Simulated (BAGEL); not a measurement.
**CH5AsB (SMILES [CH2]B[AsH2]): UHF/cc-pVDZ (density fitting with qzvpp-jkfit)**

What is the energy change on altering one bond length of CH5AsB at UHF/cc-pVDZ (density fitting with qzvpp-jkfit)? 

Program for the calculation: BAGEL 1.2.2.

24 further runs of the same task are left out: 3 that didn't finish, 21 set aside as unsound or not needed.

## 1. The molecule

CH5AsB: 8 atoms, total charge 0, spin state doublet. As SMILES, `[CH2]B[AsH2]`. The shape comes from GFN2-xTB, which is rough for such elements, and wasn't checked as a minimum. This is one conformer, not always the lowest.

Bond lengths: C1–B2 1.457 Å, B2–As3 2.036 Å, C1–H4 1.083 Å, C1–H5 1.082 Å, B2–H6 1.173 Å, As3–H7 1.502 Å, As3–H8 1.503 Å. Angles: C1–B2–As3 117.1°, C1–B2–H6 127.1°, As3–B2–H6 115.8°, B2–C1–H4 124.2°, B2–C1–H5 123.4°, B2–As3–H7 97.8°, B2–As3–H8 99.7°, H4–C1–H5 112.1°, H7–As3–H8 90.6°.

## 2. A single-point energy at UHF/cc-pVDZ (density fitting with qzvpp-jkfit)

The input, job.json:

```json
{ "bagel" : [

{
  "title" : "molecule",
  "basis" : "cc-pvdz.json",
  "df_basis" : "qzvpp-jkfit",
  "angstrom" : true,
  "geometry" : [
    { "atom" : "C", "xyz" : [      -0.521360,       0.998320,      -0.757340 ] },
    { "atom" : "B", "xyz" : [      -0.619880,       0.142980,       0.417470 ] },
    { "atom" : "As", "xyz" : [       0.398950,      -1.618990,       0.370340 ] },
    { "atom" : "H", "xyz" : [      -0.296260,       0.639760,      -1.754510 ] },
    { "atom" : "H", "xyz" : [      -0.572310,       2.077980,      -0.714280 ] },
    { "atom" : "H", "xyz" : [      -1.187960,       0.377220,       1.416660 ] },
    { "atom" : "H", "xyz" : [       1.272720,      -1.381050,       1.568210 ] },
    { "atom" : "H", "xyz" : [       1.526080,      -1.236210,      -0.546540 ] }
  ]
},

{ "title" : "uhf", "charge" : 0, "nopen" : 1 },

{ "title" : "print", "file" : "orbitals.molden", "orbitals" : true }

]}
```

The basis set cc-pVDZ is read from a file made from the Basis Set Exchange's data (not shown).

The run is started by

```bash
$ BAGEL_NUM_THREADS=1 BAGEL job.json > job.out
```

Log:

```text
* using 1 threads per process

  ===============================================================
  ===============================================================

  *** Geometry ***

  { "atom" : "C", "xyz" : [     -0.985228,      1.886551,     -1.431165 ] },
  { "atom" : "B", "xyz" : [     -1.171403,      0.270193,      0.788904 ] },
  { "atom" : "As", "xyz" : [      0.753906,     -3.059448,      0.699841 ] },
  { "atom" : "H", "xyz" : [     -0.559850,      1.208971,     -3.315543 ] },
  { "atom" : "H", "xyz" : [     -1.081509,      3.926813,     -1.349794 ] },
  { "atom" : "H", "xyz" : [     -2.244919,      0.712842,      2.677099 ] },
  { "atom" : "H", "xyz" : [      2.405092,     -2.609806,      2.963487 ] },
  { "atom" : "H", "xyz" : [      2.883873,     -2.336098,     -1.032811 ] },

  Number of auxiliary basis functions:      506

  Since a DF basis is specified, we compute 2- and 3-index integrals:
    o Being stored without compression. Storage requirement is 0.026 GB

  Number of basis functions:       80
  Number of electrons      :       49

    * METHOD: MOLECULE                             0.29

  *** Open-shell HF ***

  === Nuclear Repulsion ===
   145.6833967713

      * DIIS with orbital gradients will be used.

  === UHF iteration (cc-pvdz.json) ===
      0      -2299.31981476          0.03634911           0.15
      1      -2299.47123875          0.02521895           0.14
      2      -2299.53587784          0.01326270           0.14
      3      -2299.56682855          0.00280211           0.14
      4      -2299.57478591          0.00164690           0.14
      5      -2299.57828320          0.00084784           0.14
      6      -2299.57941481          0.00038264           0.14
      7      -2299.57963747          0.00020896           0.14
      8      -2299.57975270          0.00011670           0.15
      9      -2299.57978752          0.00006401           0.15
     10      -2299.57980206          0.00002990           0.15
     11      -2299.57980768          0.00001173           0.14
     12      -2299.57980826          0.00000552           0.14
     13      -2299.57980843          0.00000249           0.15
     14      -2299.57980846          0.00000130           0.14
     15      -2299.57980847          0.00000043           0.15
     16      -2299.57980847          0.00000017           0.14
     17      -2299.57980847          0.00000006           0.15
     18      -2299.57980847          0.00000003           0.15
     19      -2299.57980847          0.00000002           0.15
     20      -2299.57980847          0.00000001           0.15
    * SCF iteration converged.

    * S^2 (UHF) is 0.7678

    * Permanent dipole moment:
           (    0.051633,    -0.632922,     0.270634) a.u.

    * METHOD: UHF                                  3.26

    * METHOD: PRINT                                0.02

  ===============================================================
```

Wall time 3.9 s (1 thread of Arm Neoverse V1, shared host); peak memory 0.12 GiB.

## 3. The distorted shape

The input, input.json:

```json
{ "bagel" : [

{
  "title" : "molecule",
  "basis" : "cc-pvdz.json",
  "df_basis" : "qzvpp-jkfit",
  "angstrom" : true,
  "geometry" : [
    { "atom" : "C", "xyz" : [    0.160320,    0.717239,   -1.956340 ] },
    { "atom" : "B", "xyz" : [    0.061800,   -0.138101,   -0.781530 ] },
    { "atom" : "As", "xyz" : [    1.080630,   -1.900071,   -0.828660 ] },
    { "atom" : "H", "xyz" : [    0.385420,    0.358679,   -2.953510 ] },
    { "atom" : "H", "xyz" : [    0.109370,    1.796899,   -1.913280 ] },
    { "atom" : "H", "xyz" : [   -1.187960,    0.377220,    1.416660 ] },
    { "atom" : "H", "xyz" : [    1.954400,   -1.662131,    0.369210 ] },
    { "atom" : "H", "xyz" : [    2.207760,   -1.517291,   -1.745540 ] }
  ]
},
{ "title" : "uhf", "nopen" : 1 },
{ "title" : "print", "file" : "orbitals.molden", "orbitals" : true }

]}
```

The basis set cc-pVDZ is read from a file made from the Basis Set Exchange's data (not shown).

The run is started by

```bash
$ BAGEL_NUM_THREADS=1 BAGEL input.json > input.out
```

Log:

```text
* using 1 threads per process

  ===============================================================
  ===============================================================

  *** Geometry ***

  { "atom" : "C", "xyz" : [      0.302961,      1.355385,     -3.696947 ] },
  { "atom" : "B", "xyz" : [      0.116785,     -0.260973,     -1.476878 ] },
  { "atom" : "As", "xyz" : [      2.042095,     -3.590614,     -1.565940 ] },
  { "atom" : "H", "xyz" : [      0.728338,      0.677805,     -5.581325 ] },
  { "atom" : "H", "xyz" : [      0.206679,      3.395647,     -3.615575 ] },
  { "atom" : "H", "xyz" : [     -2.244919,      0.712842,      2.677099 ] },
  { "atom" : "H", "xyz" : [      3.693281,     -3.140972,      0.697706 ] },
  { "atom" : "H", "xyz" : [      4.172062,     -2.867264,     -3.298593 ] },

  Number of auxiliary basis functions:      506

  Since a DF basis is specified, we compute 2- and 3-index integrals:
    o Being stored without compression. Storage requirement is 0.026 GB

  Number of basis functions:       80
  Number of electrons      :       49

    * METHOD: MOLECULE                             0.28

  *** Open-shell HF ***

  === Nuclear Repulsion ===
   141.9213961471

      * DIIS with orbital gradients will be used.

  === UHF iteration (cc-pvdz.json) ===
      0      -2299.17057985          0.03417633           0.15
      1      -2299.32066107          0.02461962           0.15
      2      -2299.38676572          0.01398933           0.14
      3      -2299.42331113          0.00255701           0.15
      4      -2299.43702579          0.00122118           0.15
      5      -2299.44310157          0.00094110           0.15
      6      -2299.44753364          0.00085035           0.15
      7      -2299.44993265          0.00080128           0.14
      8      -2299.45428569          0.00045642           0.15
      9      -2299.45447655          0.00038177           0.15
     10      -2299.45475937          0.00023278           0.15
     11      -2299.45491334          0.00013090           0.15
     12      -2299.45497069          0.00004740           0.15
     13      -2299.45497809          0.00002319           0.15
     14      -2299.45497962          0.00001191           0.15
     15      -2299.45498012          0.00000428           0.14
     16      -2299.45498015          0.00000221           0.14
     17      -2299.45498017          0.00000113           0.14
     18      -2299.45498017          0.00000066           0.15
     19      -2299.45498017          0.00000036           0.15
     20      -2299.45498017          0.00000022           0.15
     21      -2299.45498017          0.00000014           0.15
     22      -2299.45498017          0.00000008           0.15
     23      -2299.45498017          0.00000003           0.15
     24      -2299.45498017          0.00000002           0.15
     25      -2299.45498017          0.00000001           0.15
    * SCF iteration converged.

    * S^2 (UHF) is 1.4904

    * Permanent dipole moment:
           (   -0.277371,    -0.432744,     0.375443) a.u.

    * METHOD: UHF                                  4.05

    * METHOD: PRINT                                0.02

  ===============================================================
```

Run time: 4.5 s. Hardware: 1 thread of Arm Neoverse V1, shared host; peak memory 0.12 GiB.

## 4. Summary of results

Level: UHF/cc-pVDZ (density fitting with qzvpp-jkfit).

| quantity | value |
| --- | --- |
| first shape: total energy | -2299.57981 Eh |
| first shape: dipole moment | 1.75 D |
| first shape: ⟨S²⟩ | 0.768 |
| distorted shape: total energy | -2299.45498 Eh |
| distorted shape: dipole moment | 1.62 D |
| distorted shape: ⟨S²⟩ | 1.490 |
| energy change with the B2–H6 bond stretched from 1.173 to 2.581 Å | 3.397 eV |

In words: With the B2–H6 bond stretched from 1.173 to 2.581 Å the energy rises by 3.40 eV (78 kcal/mol). The first shape isn't relaxed at this level, so the change isn't measured from a minimum. ⟨S²⟩ (distorted shape) is 1.49 where a pure doublet has 0.75: the reference is spin-contaminated.
